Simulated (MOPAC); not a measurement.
# PM6-DH+ run of BSiCl2F3 (SMILES F[Si](F)(F)B(Cl)Cl)

What is the adiabatic ionisation energy of BSiCl2F3 at PM6-DH+? 

The results are computed with MOPAC 23.2.5.

9 further runs of the same task are left out: 9 set aside as unsound or not needed.

## 1. The system as given

BSiCl2F3 has 7 atoms, charge 0, and is taken as a singlet. As SMILES, `F[Si](F)(F)B(Cl)Cl`. All atoms were displaced at random from a relaxed shape. The run starts from this shape.

Bond lengths: F1–Si2 1.595 Å, Si2–F3 1.559 Å, Si2–F4 1.570 Å, Si2–B5 2.028 Å, B5–Cl6 1.701 Å, B5–Cl7 1.750 Å. Angles: F1–Si2–F3 106.7°, F1–Si2–F4 107.3°, F1–Si2–B5 111.8°, F3–Si2–F4 109.0°, F3–Si2–B5 111.4°, F4–Si2–B5 110.5°, Si2–B5–Cl6 121.9°, Si2–B5–Cl7 117.9°, Cl6–B5–Cl7 120.1°.

## 2. A structure relaxation at PM6-DH+

Contents of mol.mop:

```
EF GNORM=0.02 CYCLES=300 PRECISE MULLIK DISP PM6-DH+ AUX(PRECISION=9) THREADS=1
BCl2F3Si optimise

F -0.112127 1 -1.107485 1 1.762276 1
Si 0.195239 1 -0.828288 1 0.222609 1
F -0.665451 1 -1.837917 1 -0.595663 1
F 1.715070 1 -1.142186 1 -0.014446 1
B -0.222870 1 1.087845 1 -0.291963 1
Cl -0.846781 1 2.204257 1 0.829584 1
Cl 0.037272 1 1.565734 1 -1.954784 1
```

The run is started by

```bash
$ mopac mol.mop
```

mol.out:

```text
MOPAC v23.2.5
PM6-DH+ CALCULATION RESULTS

 *  PM6-DH+    - CORRECT DISPERSION AND HYDROGEN BOND TERMS USING PM6-DH+
 *  PRECISE    - TIGHTER CRITERIA TO BE USED
 *  EF         - USE EF ROUTINE FOR MINIMUM SEARCH
 *  THREADS=1  - MULTI-THREADING NOT USED
 *  CYCLES=    - DO A MAXIMUM OF 300 STEPS
 *  GNORM      - EXIT WHEN GRADIENT NORM DROPS BELOW 0.020
 *  AUX        - OUTPUT AUXILIARY INFORMATION
 *  DISP       - PRINT DISPERSION AND HYDROGEN BOND ENERGIES
 *  MULLIK     - THE MULLIKEN ANALYSIS TO BE PERFORMED
EF GNORM=0.02 CYCLES=300 PRECISE MULLIK DISP PM6-DH+ AUX(PRECISION=9) THREADS=1
 BCl2F3Si optimise

   ATOM   CHEMICAL          X               Y               Z
  NUMBER   SYMBOL      (ANGSTROMS)     (ANGSTROMS)     (ANGSTROMS)

     1       F         -0.11212700  *  -1.10748500  *   1.76227600  *
     2      Si          0.19523900  *  -0.82828800  *   0.22260900  *
     3       F         -0.66545100  *  -1.83791700  *  -0.59566300  *
     4       F          1.71507000  *  -1.14218600  *  -0.01444600  *
     5       B         -0.22287000  *   1.08784500  *  -0.29196300  *
     6      Cl         -0.84678100  *   2.20425700  *   0.82958400  *
     7      Cl          0.03727200  *   1.56573400  *  -1.95478400  *

          CARTESIAN COORDINATES

    NO.       ATOM           X           Y           Z

     1         F         -0.1121     -1.1075      1.7623
     2        Si          0.1952     -0.8283      0.2226
     3         F         -0.6655     -1.8379     -0.5957
     4         F          1.7151     -1.1422     -0.0144
     5         B         -0.2229      1.0878     -0.2920
     6        Cl         -0.8468      2.2043      0.8296
     7        Cl          0.0373      1.5657     -1.9548

 "Third-Generation Hydrogen-Bonding Corrections for Semiempirical QM Methods and Force Fields"

           Empirical Formula: F3 Si B Cl2  =     7 atoms

      MOLECULAR POINT GROUP   :   Cs

      RHF CALCULATION, NO. OF DOUBLY OCCUPIED LEVELS = 21

          Geometry optimization using EF

          *********************************************
          *                                           *
          *                 WARNING                   *
          *                                           *
          *********************************************

          Dispersion parameters missing for Silicon

          *********************************************
          *                                           *
          *              END OF WARNING               *
          *                                           *
          *********************************************

          DIAGONAL MATRIX USED AS START HESSIAN

 CYCLE:     1 TIME:   0.020 TIME LEFT:  2.00D  GRAD.:    52.962 HEAT: -308.7910
 CYCLE:     2 TIME:   0.016 TIME LEFT:  2.00D  GRAD.:    47.148 HEAT: -309.4916
 CYCLE:     3 TIME:   0.012 TIME LEFT:  2.00D  GRAD.:    36.104 HEAT: -310.1951
 CYCLE:     4 TIME:   0.012 TIME LEFT:  2.00D  GRAD.:    24.028 HEAT: -310.8440
 CYCLE:     5 TIME:   0.008 TIME LEFT:  2.00D  GRAD.:    21.112 HEAT: -310.9237
 CYCLE:     6 TIME:   0.016 TIME LEFT:  2.00D  GRAD.:     7.251 HEAT: -311.1255
 CYCLE:     7 TIME:   0.012 TIME LEFT:  2.00D  GRAD.:     8.035 HEAT: -311.1338
 CYCLE:     8 TIME:   0.008 TIME LEFT:  2.00D  GRAD.:     2.660 HEAT: -311.1698
 CYCLE:     9 TIME:   0.008 TIME LEFT:  2.00D  GRAD.:     2.182 HEAT: -311.1820
 CYCLE:    10 TIME:   0.012 TIME LEFT:  2.00D  GRAD.:     2.530 HEAT: -311.2052
 CYCLE:    11 TIME:   0.008 TIME LEFT:  2.00D  GRAD.:     1.369 HEAT: -311.2139
 CYCLE:    12 TIME:   0.012 TIME LEFT:  2.00D  GRAD.:     0.712 HEAT: -311.2160
 CYCLE:    13 TIME:   0.012 TIME LEFT:  2.00D  GRAD.:     0.617 HEAT: -311.2167
 CYCLE:    14 TIME:   0.008 TIME LEFT:  2.00D  GRAD.:     0.504 HEAT: -311.2183
 CYCLE:    15 TIME:   0.012 TIME LEFT:  2.00D  GRAD.:     0.344 HEAT: -311.2188
 CYCLE:    16 TIME:   0.008 TIME LEFT:  2.00D  GRAD.:     0.262 HEAT: -311.2193
 CYCLE:    17 TIME:   0.012 TIME LEFT:  2.00D  GRAD.:     0.286 HEAT: -311.2199
 CYCLE:    18 TIME:   0.008 TIME LEFT:  2.00D  GRAD.:     0.345 HEAT: -311.2207
 CYCLE:    19 TIME:   0.008 TIME LEFT:  2.00D  GRAD.:     0.300 HEAT: -311.2209
 CYCLE:    20 TIME:   0.008 TIME LEFT:  2.00D  GRAD.:     0.190 HEAT: -311.2211
 CYCLE:    21 TIME:   0.012 TIME LEFT:  2.00D  GRAD.:     0.132 HEAT: -311.2212
 CYCLE:    22 TIME:   0.008 TIME LEFT:  2.00D  GRAD.:     0.080 HEAT: -311.2213
 CYCLE:    23 TIME:   0.012 TIME LEFT:  2.00D  GRAD.:     0.020 HEAT: -311.2213

     GRADIENT =  0.01975 IS LESS THAN CUTOFF =  0.02000

 -------------------------------------------------------------------------------
 EF GNORM=0.02 CYCLES=300 PRECISE MULLIK DISP PM6-DH+ AUX(PRECISION=9) THREADS=1
 BCl2F3Si optimise

     GEOMETRY OPTIMISED USING EIGENVECTOR FOLLOWING (EF).
     SCF FIELD WAS ACHIEVED

                              PM6-DH+ CALCULATION

          FINAL HEAT OF FORMATION =       -311.22127 KCAL/MOL =   -1302.14981 KJ/MOL

          TOTAL ENERGY            =     -47441.96466 KCAL/MOL = ELECTRONIC ENERGY + CORE-CORE REPULSION
          ENERGY OF ATOMS         =      47131.44500 KCAL/MOL
                              SUM =       -310.51965 KCAL/MOL
          DISPERSION ENERGY       =         -0.70162 KCAL/MOL
                              SUM =       -311.22127 KCAL/MOL = FINAL HEAT OF FORMATION

          TOTAL ENERGY            =      -2057.27830 EV
          ELECTRONIC ENERGY       =      -5376.79928 EV
          CORE-CORE REPULSION     =       3319.52098 EV
          COSMO AREA              =        146.58 SQUARE ANGSTROMS
          COSMO VOLUME            =        142.51 CUBIC ANGSTROMS

          GRADIENT NORM           =          0.01975          =       0.00747 PER ATOM
          IONIZATION POTENTIAL    =         10.104324 EV
          HOMO LUMO ENERGIES (EV) =        -10.104 -1.299
          NO. OF FILLED LEVELS    =         21
          MOLECULAR WEIGHT        =        166.7967         POINT GROUP:  Cs

          MOLECULAR DIMENSIONS (Angstroms)

            Atom       Atom       Distance
           Cl     7    F     1     4.52087
           Cl     6    F     4     4.10866
            F     3    F     4     2.44764

          SCF CALCULATIONS        =         26

          WALL-CLOCK TIME         =      0.258 SECONDS
          COMPUTATION TIME        =      0.230 SECONDS

   ATOM   CHEMICAL          X               Y               Z
  NUMBER   SYMBOL      (ANGSTROMS)     (ANGSTROMS)     (ANGSTROMS)

     1       F         -0.12107267  *  -1.03571286  *   1.75544833  *
     2      Si          0.20865827  *  -0.88924949  *   0.24693257  *
     3       F         -0.68890779  *  -1.80982960  *  -0.62235610  *
     4       F          1.72087344  *  -1.10591908  *  -0.02698233  *
     5       B         -0.20999957  *   1.00083284  *  -0.29525000  *
     6      Cl         -0.84138778  *   2.19339753  *   0.81789086  *
     7      Cl          0.03229948  *   1.57924990  *  -1.92920960  *

                             CARTESIAN COORDINATES

   1    F       -0.121072670    -1.035712864     1.755448328
   2   Si        0.208658269    -0.889249486     0.246932572
   3    F       -0.688907788    -1.809829604    -0.622356105
   4    F        1.720873439    -1.105919081    -0.026982329
   5    B       -0.209999567     1.000832840    -0.295249999
   6   Cl       -0.841387775     2.193397533     0.817890860
   7   Cl        0.032299482     1.579249897    -1.929209598

           Empirical Formula: F3 Si B Cl2  =     7 atoms

      MOLECULAR POINT GROUP   :   Cs

                  EIGENVALUES
 -41.79523 -41.77996 -41.28068 -26.76607 -26.45302 -19.03116 -17.95588 -16.92763
 -16.92484 -16.64444 -16.21681 -16.21030 -16.03766 -15.98555 -15.41505 -14.57955
 -13.31938 -12.92648 -11.61627 -11.34015 -10.10432  -1.29863  -1.16375  -0.09414
   0.65738   0.72577   1.07391   1.11530   1.41627   1.50017   2.44004   3.79231
   3.82228  87.12442  87.20063  87.42417  88.20456  88.20770  88.43499  88.46544
  88.60661  89.07917  89.11873

              NET ATOMIC CHARGES AND DIPOLE CONTRIBUTIONS

  ATOM NO.   TYPE          CHARGE      No. of ELECS.   s-Pop       p-Pop       d-Pop
    1          F          -0.241257        7.2413     1.92630     5.31496
    2         Si           0.796748        3.2033     0.95111     0.85003     1.40211
    3          F          -0.244728        7.2447     1.92636     5.31837
    4          F          -0.244704        7.2447     1.92636     5.31834
    5          B           0.214874        2.7851     1.14814     1.63699
    6         Cl          -0.140013        7.1400     1.99190     5.14533     0.00278
    7         Cl          -0.140920        7.1409     1.99191     5.14624     0.00277
 DIPOLE           X         Y         Z       TOTAL
 POINT-CHG.     0.053    -0.287     0.125     0.317
 HYBRID         0.007    -0.005    -0.023     0.024
 SUM            0.060    -0.292     0.102     0.315

          ATOMIC ORBITAL ELECTRON POPULATIONS

     Atom    s        px        py        pz      x^2-y^2     xz        z^2       yz        xy
    1  F   1.92630   1.84724   1.84463   1.62308
    2 Si   0.95111   0.24840   0.34830   0.25332   0.33514   0.27021   0.32860   0.23825   0.22992
    3  F   1.92636   1.76746   1.77789   1.77302
    4  F   1.92636   1.62307   1.84271   1.85256
    5  B   1.14814   0.32145   0.70488   0.61066
    6 Cl   1.99190   1.79108   1.66229   1.69195   0.00041   0.00045   0.00081   0.00074   0.00037
    7 Cl   1.99191   1.86171   1.88633   1.39820   0.00014   0.00052   0.00112   0.00093   0.00006

           MULLIKEN POPULATION ANALYSIS

        MULLIKEN POPULATIONS AND CHARGES

      NO.  ATOM   POPULATION      CHARGE
        1    F     7.294204     -0.294204
        2   Si     2.956979      1.043021
        3    F     7.297636     -0.297636
        4    F     7.297610     -0.297610
        5    B     2.943327      0.056673
        6   Cl     7.104666     -0.104666
        7   Cl     7.105577     -0.105577

          Chemical-Potential Equalization

          Energy                    =                  NaN   kcal/mol
          Pot(1)                    =                  NaN   eV
          Dipole correction(1)      =                  NaN   au

 *                    *
 * JOB ENDED NORMALLY *
 *                    *

 TOTAL JOB TIME:             0.26 SECONDS

 == MOPAC DONE ==
```

Wall time 0.28 s (1 thread of Intel Xeon Platinum 8259CL at 2.50GHz (Skylake/Cascade Lake), shared host).

The path in brief:

```tsv
step	energy from the first frame kept (eV)	largest force (eV/Å)
0	0.0000	1.2986
1	-0.0304	1.4031
2	-0.0609	0.8352
3	-0.0890	0.7471
4	-0.0925	0.5762
5	-0.1012	0.1824
6	-0.1016	0.1936
7	-0.1032	0.0603
8	-0.1037	0.0599
9	-0.1047	0.0700
10	-0.1051	0.0389
11	-0.1052	0.0198
12	-0.1052	0.0177
13	-0.1053	0.0137
14	-0.1053	0.0093
15	-0.1053	0.0063
16	-0.1053	0.0074
17	-0.1054	0.0083
18	-0.1054	0.0088
19	-0.1054	0.0058
20	-0.1054	0.0036
21	-0.1054	0.0027
22	-0.1054	0.0005
```

After the run. Bond lengths: F1–Si2 1.551 Å, Si2–F3 1.552 Å, Si2–F4 1.552 Å, Si2–B5 2.010 Å, B5–Cl6 1.749 Å, B5–Cl7 1.750 Å. Angles: F1–Si2–F3 111.5°, F1–Si2–F4 111.4°, F1–Si2–B5 107.9°, F3–Si2–F4 112.4°, F3–Si2–B5 106.6°, F4–Si2–B5 106.7°, Si2–B5–Cl6 123.0°, Si2–B5–Cl7 122.3°, Cl6–B5–Cl7 114.8°.

## 3. The doublet cation: a geometry optimisation at PM6-DH+

Contents of run.mop:

```
PM6-DH+ DISP DOUBLET CHARGE=1 UHF CYCLES=300 GNORM=0.05 THREADS=1 AUX(PRECISION=6)
PM6-DH+ optimise

F -0.121073 1 -1.035713 1 1.755448 1
Si 0.208658 1 -0.889249 1 0.246933 1
F -0.688908 1 -1.809830 1 -0.622356 1
F 1.720873 1 -1.105919 1 -0.026982 1
B -0.210000 1 1.000833 1 -0.295250 1
Cl -0.841388 1 2.193398 1 0.817891 1
Cl 0.032299 1 1.579250 1 -1.929210 1
```

The run is started by

```bash
$ mopac run.mop
```

run.out, shortened:

```text
MOPAC v23.2.5
PM6-DH+ CALCULATION RESULTS
[...]
 *  GNORM      - EXIT WHEN GRADIENT NORM DROPS BELOW 0.050
[...]
           Empirical Formula: F3 Si B Cl2  =     7 atoms
      MOLECULAR POINT GROUP   :   Cs
[...]
          *                 WARNING                   *
          *                                           *
[...]
 CYCLE:     1 TIME:   0.020 TIME LEFT:  2.00D  GRAD.:   119.933 HEAT: -82.51496
[...]
 CYCLE:    39 TIME:   0.008 TIME LEFT:  2.00D  GRAD.:     0.042 HEAT: -97.33738
[...]
     SCF FIELD WAS ACHIEVED
[...]
                              SUM =        -97.33738 KCAL/MOL = FINAL HEAT OF FORMATION
          TOTAL ENERGY            =      -2048.00067 EV
          ELECTRONIC ENERGY       =      -5415.70713 EV
          CORE-CORE REPULSION     =       3367.70647 EV
          COSMO AREA              =        144.84 SQUARE ANGSTROMS
          COSMO VOLUME            =        141.23 CUBIC ANGSTROMS
          GRADIENT NORM           =          0.04199          =       0.01587 PER ATOM
          IONIZATION POTENTIAL    =         14.289602 EV
          ALPHA SOMO LUMO (EV)    =        -14.290 -6.730
          BETA  SOMO LUMO (EV)    =        -16.419 -8.266
          NO. OF ALPHA ELECTRONS  =         21
          NO. OF BETA  ELECTRONS  =         20
          MOLECULAR WEIGHT        =        166.7967         POINT GROUP:  Cs
[...]
              NET ATOMIC CHARGES AND DIPOLE CONTRIBUTIONS
  ATOM NO.   TYPE          CHARGE      No. of ELECS.   s-Pop       p-Pop       d-Pop
    1          F          -0.214994        7.2150     1.92523     5.28976
    2         Si           1.115890        2.8841     0.78641     0.77934     1.31836
    3          F          -0.204632        7.2046     1.92455     5.28008
    4          F          -0.204598        7.2046     1.92456     5.28004
    5          B           0.121384        2.8786     1.14579     1.73283
    6         Cl           0.187958        6.8120     1.99167     4.81671     0.00367
    7         Cl           0.198992        6.8010     1.99105     4.80688     0.00308
 DIPOLE           X         Y         Z       TOTAL
 POINT-CHG.    -0.317     1.720    -0.740     1.900
 HYBRID        -0.134     0.508    -0.058     0.528
 SUM           -0.452     2.228    -0.799     2.409
[...]
                    (S**2)  =    0.756314
[...]
 * JOB ENDED NORMALLY *
[...]
```

Wall time 0.54 s (1 thread of Intel Xeon Platinum 8259CL at 2.50GHz (Skylake/Cascade Lake), shared host).

Steps, from the record of the run:

```tsv
step	energy from the first frame kept (eV)	largest force (eV/Å)
0	0.0000	4.1628
2	-0.2905	4.6526
4	-0.4656	2.3475
6	-0.5894	0.5045
8	-0.6077	0.1431
10	-0.6204	0.1525
12	-0.6296	0.1221
14	-0.6340	0.0650
16	-0.6360	0.0694
18	-0.6372	0.0628
20	-0.6387	0.0400
22	-0.6413	0.0376
24	-0.6421	0.0338
26	-0.6424	0.0245
28	-0.6425	0.0105
30	-0.6426	0.0145
32	-0.6428	0.0070
34	-0.6428	0.0066
36	-0.6428	0.0022
38	-0.6428	0.0009
```

After the run. Bond lengths: F1–Si2 1.536 Å, Si2–F3 1.532 Å, Si2–F4 1.532 Å, Si2–B5 2.251 Å, B5–Cl6 1.671 Å, B5–Cl7 1.653 Å. Angles: F1–Si2–F3 114.0°, F1–Si2–F4 114.0°, F1–Si2–B5 106.6°, F3–Si2–F4 114.1°, F3–Si2–B5 103.2°, F4–Si2–B5 103.3°, Si2–B5–Cl6 97.3°, Si2–B5–Cl7 117.8°, Cl6–B5–Cl7 144.9°.

## 4. What came out

At PM6-DH+:

| quantity | value |
| --- | --- |
| run 1, PM6-DH+: total energy at the end | -75.60358 Eh |
| run 1, PM6-DH+: dipole moment | 0.31 D |
| run 1, PM6-DH+: HOMO energy | -10.10 eV |
| run 1, PM6-DH+: LUMO energy | -1.30 eV |
| run 1, PM6-DH+: HOMO–LUMO gap | 8.80 eV |
| run 1, PM6-DH+: dispersion energy | -2.94 kJ/mol |
| run 1, PM6-DH+: heat of formation | -311.2 kcal/mol |
| doublet cation: total energy at the end | -75.26264 Eh |
| doublet cation: HOMO energy (over α and β) | -14.29 eV |
| doublet cation: LUMO energy (over α and β) | -8.27 eV |
| doublet cation: dispersion energy | -3.20 kJ/mol |
| doublet cation: heat of formation | -97.3 kcal/mol |
| doublet cation: ⟨S²⟩ | 0.756 |
| adiabatic ionisation energy (to the doublet cation, no zero-point term) | 9.275 eV |

The adiabatic ionisation energy (to the doublet cation, no zero-point term) is 9.27 eV (895 kJ/mol). The optimisation (run 1, PM6-DH+) took 22 steps and changed the energy by -0.105 eV. Mulliken charges (run 1, PM6-DH+) run from -0.30 on F3 to +1.04 on Si2. The optimisation (doublet cation) took 38 steps and changed the energy by -0.643 eV.
